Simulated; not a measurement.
**One shape, several levels: C7H8OSi (SMILES C1=C[C@H]2C=C[Si@H](C=C2)O1)**

We compute a comparison of 6 runs (HF/ANO-RCC-MB, HF/STO-3G, HF/3-21G, PBE0/3-21G, CAM-B3LYP/cc-pVDZ, BCCD/pcseg-0) of C7H8OSi. 

The calculation is run with an electronic-structure code.

8 further runs of the same task are left out: 2 for a known fault of the program, 1 that didn't finish, 5 set aside as unsound or not needed.

**1. The system as given**

C7H8OSi: 17 atoms, total charge 0, spin state singlet. SMILES: `C1=C[C@H]2C=C[Si@H](C=C2)O1`. The shape is that of a GFN2-xTB optimisation.

Some bond lengths: C1–C2 1.327 Å, C2–C3 1.520 Å, C3–C4 1.510 Å, C4–C5 1.328 Å, C5–Si6 1.881 Å, Si6–C7 1.881 Å, C3–C8 1.510 Å, C7–C8 1.328 Å, C1–O9 1.347 Å, Si6–O9 1.655 Å, C1–H10 1.085 Å, C2–H11 1.079 Å, C3–H12 1.093 Å, C4–H13 1.084 Å, C5–H14 1.080 Å, Si6–H15 1.447 Å. Some angles: C1–C2–C3 126.8°, C2–C1–O9 127.9°, C2–C3–C4 108.9°, C2–C3–C8 108.9°, C4–C3–C8 113.4°, C3–C4–C5 122.1°, C4–C5–Si6 113.5°, C5–Si6–C7 99.1°, C5–Si6–O9 105.1°, C7–Si6–O9 105.1°.

**2. The energy at HF/ANO-RCC-MB (run 1)**

Contents of in.yaml:

```yaml
crystal:
  periodic: [false, false, false]
  atoms:
    - {symbol: C, position_ang: [-0.712480, -1.787710, 0.000000]}
    - {symbol: C, position_ang: [-1.463190, -0.692980, 0.000000]}
    - {symbol: C, position_ang: [-0.974110, 0.746540, -0.000000]}
    - {symbol: C, position_ang: [-0.182880, 0.993460, 1.262520]}
    - {symbol: C, position_ang: [1.043590, 0.513140, 1.431360]}
    - {symbol: Si, position_ang: [1.636060, -0.553320, -0.000000]}
    - {symbol: C, position_ang: [1.043590, 0.513140, -1.431360]}
    - {symbol: C, position_ang: [-0.182880, 0.993460, -1.262520]}
    - {symbol: O, position_ang: [0.632490, -1.869280, -0.000000]}
    - {symbol: H, position_ang: [-1.174010, -2.769640, 0.000000]}
    - {symbol: H, position_ang: [-2.533590, -0.830010, -0.000000]}
    - {symbol: H, position_ang: [-1.852770, 1.397450, -0.000000]}
    - {symbol: H, position_ang: [-0.688340, 1.569390, 2.028920]}
    - {symbol: H, position_ang: [1.581610, 0.700160, 2.348370]}
    - {symbol: H, position_ang: [2.933610, -1.193370, -0.000000]}
    - {symbol: H, position_ang: [1.581610, 0.700160, -2.348370]}
    - {symbol: H, position_ang: [-0.688340, 1.569390, -2.028920]}
basis:
  gaussian: {orbitals: ANO-RCC-MB.json}
hamiltonian: {xc: hf, pseudopotentials: {relativity: none}}
```

The basis set ANO-RCC-MB is read from a file made from the Basis Set Exchange's data (not shown).

Command:

```bash
dft run in.yaml --threads 8 --pin off --max-ram 17400MiB --events-out events.jsonl --progress --plain --runs-dir runs
```

The log of the run:

```text
Warning: RAYON_NUM_THREADS=8 ignored (pool sized by the plan → 8); use --threads N
Functional definition: HF
  name "HF"
  exchange = exact_x
  correlation = 0
859 factors; integrals over basis functions are off by at most 4.9e-5 eV
mean field evaluation 1: about -17218.5625 eV, gradient 2.7e1 eV
mean field evaluation 2: about -17218.9995 eV, gradient 2.7e1 eV
mean field evaluation 4: about -17221.5862 eV, gradient 3.3e0 eV
mean field evaluation 8: about -17221.6298 eV, gradient 4.5e-5 eV
mean field -17221.62819296 eV, -632.8831628524 hartree, gradient 8.1e-6 eV, S^2 0.000000; 0 other end points of the search recorded, 0 dependent functions left out
reference -17221.62819296 eV, -632.8831628524 hartree; 36, 36 occupied and 21, 21 virtual orbitals, 859 factors
WARN: the results are in doubt because the basis set is contracted for relativity, which is off
Total energy: -17221.62819296 eV, -632.8831628524 hartree
In doubt: the basis set is contracted for relativity, which is off
```

Wall time 1.8 s (8 threads of Intel Xeon 6975P-C (Granite Rapids), shared host).

**3. Energy and forces at HF/STO-3G (run 2)**

Contents of job.yaml:

```yaml
crystal:
  periodic: [false, false, false]
  atoms:
    - symbol: C
      position_ang: [-0.712480, -1.787710, 0.000000]
    - symbol: C
      position_ang: [-1.463190, -0.692980, 0.000000]
    - symbol: C
      position_ang: [-0.974110, 0.746540, -0.000000]
    - symbol: C
      position_ang: [-0.182880, 0.993460, 1.262520]
    - symbol: C
      position_ang: [1.043590, 0.513140, 1.431360]
    - symbol: Si
      position_ang: [1.636060, -0.553320, -0.000000]
    - symbol: C
      position_ang: [1.043590, 0.513140, -1.431360]
    - symbol: C
      position_ang: [-0.182880, 0.993460, -1.262520]
    - symbol: O
      position_ang: [0.632490, -1.869280, -0.000000]
    - symbol: H
      position_ang: [-1.174010, -2.769640, 0.000000]
    - symbol: H
      position_ang: [-2.533590, -0.830010, -0.000000]
    - symbol: H
      position_ang: [-1.852770, 1.397450, -0.000000]
    - symbol: H
      position_ang: [-0.688340, 1.569390, 2.028920]
    - symbol: H
      position_ang: [1.581610, 0.700160, 2.348370]
    - symbol: H
      position_ang: [2.933610, -1.193370, -0.000000]
    - symbol: H
      position_ang: [1.581610, 0.700160, -2.348370]
    - symbol: H
      position_ang: [-0.688340, 1.569390, -2.028920]
basis:
  gaussian:
    orbitals: STO-3G
hamiltonian:
  xc: hf
accuracy: high
output:
  forces: true
  orbitals: {seedname: orbitals}
```

Command:

```bash
dft run job.yaml --threads 8 --pin off --max-ram 17400MiB --events-out events.jsonl --progress --plain --runs-dir runs
```

The log of the run, shortened:

```text
Warning: RAYON_NUM_THREADS=8 ignored (pool sized by the plan → 8); use --threads N
Functional definition: HF
  name "HF"
[...]
1405 factors; integrals over basis functions are off by at most 2.1e-9 eV
[...]
mean field -17031.52329777 eV, -625.8969368119 hartree, gradient 1.8e-8 eV, S^2 0.000000; 0 other end points of the search recorded, 0 dependent functions left out
[...]
reference -17031.52329777 eV, -625.8969368119 hartree; 36, 36 occupied and 21, 21 virtual orbitals, 1405 factors
Total energy: -17031.52329777 eV, -625.8969368119 hartree
Atom 0 at    -0.712480    -1.787710     0.000000 Å, force    -0.878844     1.163591     0.000000 eV/Å
Atom 1 at    -1.463190    -0.692980     0.000000 Å, force    -0.776405    -1.404523    -0.000000 eV/Å
Atom 2 at    -0.974110     0.746540    -0.000000 Å, force    -1.214136     0.141828    -0.000000 eV/Å
[...]
Atom 7 at    -0.182880     0.993460    -1.262520 Å, force     1.958175    -0.007252    -1.064841 eV/Å
Atom 8 at     0.632490    -1.869280    -0.000000 Å, force     0.708783    -1.583264     0.000000 eV/Å
Atom 9 at    -1.174010    -2.769640     0.000000 Å, force    -0.284623    -0.194497     0.000000 eV/Å
Atom 10 at    -2.533590    -0.830010    -0.000000 Å, force    -0.012178    -0.009320    -0.000000 eV/Å
Atom 11 at    -1.852770     1.397450    -0.000000 Å, force     0.259811    -0.172408    -0.000000 eV/Å
Atom 12 at    -0.688340     1.569390     2.028920 Å, force     0.029988     0.066099     0.075915 eV/Å
Atom 13 at     1.581610     0.700160     2.348370 Å, force     0.032413    -0.046594     0.047905 eV/Å
Atom 14 at     2.933610    -1.193370    -0.000000 Å, force    -0.380224     0.839951    -0.000000 eV/Å
Atom 15 at     1.581610     0.700160    -2.348370 Å, force     0.032413    -0.046594    -0.047905 eV/Å
Atom 16 at    -0.688340     1.569390    -2.028920 Å, force     0.029988     0.066099    -0.075915 eV/Å
Dipole moment:     0.136343     0.182366    -0.000000 e Å
```

Run time: 0.58 s. Hardware: 8 threads of Intel Xeon 6975P-C (Granite Rapids), shared host.

Runs 3 to 5 aren't shown in full; the table further down has their settings and results.

**4. Energy and forces at BCCD/pcseg-0 (sfX2C) (run 6)**

Contents of molecule.yaml:

```yaml
crystal:
  periodic: [false, false, false]
  atoms:
    - {symbol: C, position_ang: [-0.712480, -1.787710, 0.000000]}
    - {symbol: C, position_ang: [-1.463190, -0.692980, 0.000000]}
    - {symbol: C, position_ang: [-0.974110, 0.746540, -0.000000]}
    - {symbol: C, position_ang: [-0.182880, 0.993460, 1.262520]}
    - {symbol: C, position_ang: [1.043590, 0.513140, 1.431360]}
    - {symbol: Si, position_ang: [1.636060, -0.553320, -0.000000]}
    - {symbol: C, position_ang: [1.043590, 0.513140, -1.431360]}
    - {symbol: C, position_ang: [-0.182880, 0.993460, -1.262520]}
    - {symbol: O, position_ang: [0.632490, -1.869280, -0.000000]}
    - {symbol: H, position_ang: [-1.174010, -2.769640, 0.000000]}
    - {symbol: H, position_ang: [-2.533590, -0.830010, -0.000000]}
    - {symbol: H, position_ang: [-1.852770, 1.397450, -0.000000]}
    - {symbol: H, position_ang: [-0.688340, 1.569390, 2.028920]}
    - {symbol: H, position_ang: [1.581610, 0.700160, 2.348370]}
    - {symbol: H, position_ang: [2.933610, -1.193370, -0.000000]}
    - {symbol: H, position_ang: [1.581610, 0.700160, -2.348370]}
    - {symbol: H, position_ang: [-0.688340, 1.569390, -2.028920]}
basis:
  gaussian:
    orbitals: pcseg-0.json
hamiltonian:
  pseudopotentials: {relativity: scalar}
correlation:
  method: bccd
  frozen_orbitals: {C: 1, H: 0, O: 1, Si: 5}
  diis_vectors: 5
scf:
  lower_state_search: standard
output: {forces: true, orbitals: {seedname: orbitals}}
```

The basis set pcseg-0 is read from a file made from the Basis Set Exchange's data (not shown).

Command:

```bash
dft run molecule.yaml --threads 8 --pin off --max-ram 17400MiB --events-out events.jsonl --progress --plain --runs-dir runs
```

The log of the run, shortened:

```text
Warning: RAYON_NUM_THREADS=8 ignored (pool sized by the plan → 8); use --threads N
Functional definition: HF
  name "HF"
[...]
1349 factors; integrals over basis functions are off by at most 5.1e-4 eV
[...]
mean field -17220.60619305 eV, -632.8456050484 hartree, gradient 1.4e-6 eV, S^2 0.000000; 0 other end points of the search recorded, 0 dependent functions left out
13 core orbitals not correlated: weight in the atoms' cores, before any rotation towards them, 1.000 or more for the frozen orbitals, at most 0.000 for the correlated occupied ones
reference -17220.60619305 eV, -632.8456050484 hartree; 23, 23 occupied and 65, 65 virtual orbitals, 1349 factors
second order -21.43478181 eV of doubles, -0.00000000 eV of singles
cycle   1  -22.01294303 eV  change   -5.8e-1 eV  update   1.3e-1
[...]
cycle  12  -22.98300377 eV  change   -5.2e-6 eV  update   4.4e-6
[...]
Total energy: -17243.58919682 eV, -633.6902148586 hartree
[...]
Atom 7 at    -0.182880     0.993460    -1.262520 Å, force    -0.527258     0.691831    -0.458982 eV/Å
Atom 8 at     0.632490    -1.869280    -0.000000 Å, force     0.635507    -1.739966    -0.000000 eV/Å
Atom 9 at    -1.174010    -2.769640     0.000000 Å, force    -0.170729    -0.336374     0.000000 eV/Å
Atom 10 at    -2.533590    -0.830010    -0.000000 Å, force    -0.539081    -0.170886    -0.000000 eV/Å
Atom 11 at    -1.852770     1.397450    -0.000000 Å, force    -0.233797     0.196746     0.000000 eV/Å
Atom 12 at    -0.688340     1.569390     2.028920 Å, force    -0.171173     0.267316     0.455406 eV/Å
Atom 13 at     1.581610     0.700160     2.348370 Å, force     0.247392     0.066990     0.530218 eV/Å
Atom 14 at     2.933610    -1.193370    -0.000000 Å, force     0.889145     0.136829     0.000000 eV/Å
Atom 15 at     1.581610     0.700160    -2.348370 Å, force     0.247392     0.066990    -0.530218 eV/Å
Atom 16 at    -0.688340     1.569390    -2.028920 Å, force    -0.171173     0.267316    -0.455406 eV/Å
Dipole moment:    -0.109338     0.295523    -0.000000 e Å
```

It took 6.6 s on 8 threads of Intel Xeon 6975P-C (Granite Rapids), shared host; peak memory 1.1 GiB.

**5. All runs side by side**

```
run                 level      task  accuracy  energy (Eh)  wall time
  1         HF/ANO-RCC-MB    energy    medium  -632.883163      1.8 s
  2             HF/STO-3G  gradient      high  -625.896937     0.58 s
  3              HF/3-21G  gradient      high  -630.066686     0.93 s
  4            PBE0/3-21G  gradient      high  -632.286321      1.8 s
  5     CAM-B3LYP/cc-pVDZ  gradient      high  -636.067819      5.4 s
  6  BCCD/pcseg-0 (sfX2C)  gradient    medium  -633.690215      6.6 s
```

**6. What came out**

| quantity | value |
| --- | --- |
| run 6: total energy | -633.69021 Eh |
| run 6: dipole moment (correlated density) | 1.51 D |
| run 6: HOMO energy (Hartree–Fock orbitals) | -8.81 eV |
| run 6: LUMO energy (Hartree–Fock orbitals) | 2.92 eV |
| run 6: HOMO–LUMO gap (Hartree–Fock orbitals) | 11.73 eV |
| run 6: correlation energy (13 core orbitals frozen) | -844.6 mEh |
| run 6: largest force on an atom | 2.293 eV/Å |

Over runs 2, 3, 4, 5, 6 the dipole moment (its size) runs from 1.09 D (HF/STO-3G) to 1.78 D (HF/3-21G). Over runs 2, 3, 4, 5 the HOMO–LUMO gap runs from 5.46 eV (PBE0/3-21G) to 14.09 eV (HF/STO-3G). The two ends differ in method and basis. Totals of different functionals can't be ranked against each other. Some runs of one species differ in core potentials or relativity; totals across that change don't compare. In runs 1, 2 the basis is minimal, so the values are rough. In run 1 relativity is left out where basis or elements ask for it. All runs together took 17 s, the longest 6.6 s.
